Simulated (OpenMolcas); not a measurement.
**GeO (SMILES [O]=[Ge]): a chain of runs**

Wanted: the energy (singlet GeO, HF/ANO-RCC-MB), then the energy (singlet GeO, CASSCF(10,8)/ANO-RCC-VDZP), then a single-point energy (singlet GeO, CASPT2(10,8)/ANO-RCC-VDZP), then a single-point energy (singlet GeO, CASPT2(10,8)/ANO-RCC-VDZP) of GeO. 

The results are computed with OpenMolcas 26.06.

## (1) The structure to begin with

GeO: 2 atoms, total charge 0, spin state singlet. SMILES: `[O]=[Ge]`. The shape comes from GFN2-xTB, which is rough for such elements, and wasn't checked as a minimum.

Bond lengths: O1–Ge2 1.576 Å.

## (2) The energy at HF/ANO-RCC-MB (DKH2) (run 1)

The input, geom.xyz:

```xyz
2

O      0.000000     0.000000     0.000000
Ge     0.000000     0.000000     1.576490
```

The input, step1.inp:

```
* GeO Hartree-Fock
>>> EXPORT MOLCAS_PRINT=2

&GATEWAY
  Coord=geom.xyz
  Basis=ANO-RCC-MB
  Group=NoSym

&SEWARD

&SCF
  PrOrbitals=1 1
```

Launch:

```console
export MOLCAS_MEM=1860
pymolcas step1.inp > step1.log
```

Log:

```text
--- Start Module: gateway ---
[...]
--- Stop Module: gateway /rc=_RC_ALL_IS_WELL_ ---
--- Start Module: seward ---
[...]
      Basis functions           23
--- Stop Module: seward /rc=_RC_ALL_IS_WELL_ ---
[...]
--- Start Module: scf ---
[...]
       Convergence after   9 Iterations
[...]
::    Total SCF energy                              -2171.8534224917
[...]
      Total spin, S                                     0.0000000000
[...]
      Total electronic charge=   40.000000
      Total            charge=   -0.000000
[...]
      Dipole Moment (debye):
      Origin of the operator (angstrom)=    0.0000    0.0000    1.2961
                   X=  7.0988E-12               Y= -2.7110E-12               Z=  2.7716E+00           Total=  2.7716E+00
      Quadrupole Moment (debye*angstrom):
[...]
--- Stop Module: scf /rc=_RC_ALL_IS_WELL_ ---
[...]
```

Run time: 2.5 s. Hardware: 1 thread of Arm Neoverse V1, shared host; peak memory 0.38 GiB.

## (3) A single-point energy at CASSCF(10,8)/ANO-RCC-VDZP (DKH2, RICD fitting) (run 2)

geom.xyz is that of step 2.

The input, step2.input:

```
&GATEWAY
Coord = geom.xyz
Basis = ANO-RCC-MB
Group = NoSym
&SEWARD
&RASSCF
FileOrb = $CurrDir/step1.ScfOrb
Spin = 1
Nactel = 10 0 0
Inactive = 15
Ras2 = 8
OrbListing = Nothing
>>> COPY $Project.RunFile RUNFIL1
>>> COPY $Project.RasOrb INPORB
&GATEWAY
Coord = geom.xyz
Basis = ANO-RCC-VDZP
Group = NoSym
RICD
&SEWARD
>>> COPY $Project.RunFile RUNFIL2
&EXPBAS
&RASSCF
FileOrb = $Project.ExpOrb
Spin = 1
Nactel = 10 0 0
Inactive = 15
Ras2 = 8
OrbListing = Nothing
OrbAppear = Compact
```

Launch:

```console
export MOLCAS_MEM=1860
pymolcas step2.input > step2.log
```

Log:

```text
--- Start Module: gateway ---
[...]
      Basis functions           23
[...]
      Number of active orbitals                  8
[...]
      Spin quantum number                      0.0
[...]
      Active orbitals                            8
[...]
      Number of CSFs                          1176
[...]
      Number of root(s) required                 1
[...]
      Convergence after  7 iterations
[...]
      printout of CI-coefficients larger than  0.05 for root  1
      energy=   -2171.981246
      conf/sym  11111111     Coeff  Weight
             1  22222000  -0.94206 0.88748
            10  22220002   0.05738 0.00329
            23  222ud0ud  -0.05308 0.00282
            25  222uu0dd   0.07327 0.00537
            40  22u2du0d   0.05308 0.00282
            41  22u2ud0d  -0.07327 0.00537
[...]
      Natural orbitals and occupation numbers for root  1
      sym 1:   1.998271   1.983132   1.911334   1.911334   1.957429   0.100488   0.100488   0.037523
      ************************************************************************************************************************
      *                                                    Final results                                                     *
[...]
::    RASSCF root number  1 Total energy:  -2171.98124629
[...]
      Basis functions           41
[...]
--- Start Module: expbas ---
[...]
      Convergence after 12 iterations
[...]
      Natural orbitals and occupation numbers for root  1
      sym 1:   1.998123   1.994335   1.942015   1.942015   1.967554   0.060819   0.060819   0.034319
      ************************************************************************************************************************
      *                                                    Final results                                                     *
[...]
::    RASSCF root number  1 Total energy:  -2172.08815897
[...]
```

It took 8.4 s on 1 thread of Arm Neoverse V1, shared host; peak memory 0.38 GiB.

Run 3 isn't shown in full; the table further down has it.

## (4) The distorted shape: a single-point energy at CASPT2(10,8)/ANO-RCC-VDZP (DKH2, RICD fitting, ipea shift 0.25 Eh, pt2 variant SS) (run 4)

The input, step4.input:

```
>>> EXPORT MOLCAS_PRINT=2
&GATEWAY
Coord
2
angstrom
O        0.000000       0.000000       0.157690
Ge       0.000000       0.000000       1.576490
Basis=ANO-RCC-VDZP
Group=NoSym
RICD
&SEWARD
&RASSCF
FileOrb=$CurrDir/step2.RasOrb
Spin=1
Nactel=10 0 0
Inactive=15
Ras2=8
OrbListing=Nothing
OrbAppear=Compact
&CASPT2
Imaginary=0.2
```

Launch:

```console
export MOLCAS_MEM=1860
pymolcas step4.input > step4.log
```

Log:

```text
--- Start Module: gateway ---
[...]
      Basis functions           41
[...]
--- Start Module: rasscf ---
[...]
      Number of active orbitals                  8
[...]
      Spin quantum number                      0.0
[...]
      Active orbitals                            8
[...]
      Number of CSFs                          1176
[...]
      Number of root(s) required                 1
[...]
      Convergence after 10 iterations
[...]
      printout of CI-coefficients larger than  0.05 for root  1
      energy=   -2172.026433
      conf/sym  11111111     Coeff  Weight
             1  22222000   0.97020 0.94129
            10  22220002  -0.05579 0.00311
            23  222ud0ud   0.06092 0.00371
            25  222uu0dd  -0.06221 0.00387
            40  22u2du0d  -0.06092 0.00371
            41  22u2ud0d   0.06221 0.00387
[...]
      Natural orbitals and occupation numbers for root  1
      sym 1:   1.998436   1.995520   1.954062   1.954062   1.975989   0.048264   0.048264   0.025403
      ************************************************************************************************************************
      *                                                    Final results                                                     *
[...]
::    RASSCF root number  1 Total energy:  -2172.02643263
[...]
      Total electronic charge=   40.000000
      Total            charge=   -0.000000
[...]
      Dipole Moment (debye):
      Origin of the operator (angstrom)=    0.0000    0.0000    1.3241
                   X= -5.3748E-12               Y=  2.3080E-12               Z=  2.3046E+00           Total=  2.3046E+00
      Quadrupole Moment (debye*angstrom):
[...]
      E2 (Variational):          -0.1328009762
      Total energy:           -2172.1592336108
[...]
      Reference weight:           0.96430
[...]
::    CASPT2 Root  1     Total energy:  -2172.15923361
[...]
```

Wall time 6 s (1 thread of Arm Neoverse V1, shared host); peak memory 0.24 GiB.

## (5) All runs side by side

```csv
run,level,integral approximation,active rule,partner,energy (Eh),dipole moment (D) of the reference,wall time
1,HF/ANO-RCC-MB (DKH2),none,–,base,-2171.853422,2.77,2.5 s
2,"CASSCF(10,8)/ANO-RCC-VDZP (DKH2, RICD fitting)",RICD,frontier window,base,-2172.088159,2.89,8.4 s
3,"CASPT2(10,8)/ANO-RCC-VDZP (DKH2, RICD fitting, ipea shift 0.25 Eh, pt2 variant SS)",RICD,frontier window,base,-2172.221322,2.89,5.7 s
4,"CASPT2(10,8)/ANO-RCC-VDZP (DKH2, RICD fitting, ipea shift 0.25 Eh, pt2 variant SS)",RICD,frontier window,O1–Ge2 1.42 Å,-2172.159234,2.30,6 s
```

## (6) Outcome

| quantity | value |
| --- | --- |
| distorted shape: total energy | -2172.15923 Eh |
| distorted shape: dipole moment (CASSCF density) | 2.30 D |
| energy change with the O1–Ge2 bond shortened from 1.576 to 1.419 Å | 1.690 eV |

What this shows: With the O1–Ge2 bond shortened from 1.576 to 1.419 Å the energy rises by 1.69 eV (163 kJ/mol). The first shape isn't relaxed at this level, so the change isn't measured from a minimum. In run 1 the basis is minimal, so the values are rough. All runs together took 23 s, the longest 8.4 s.
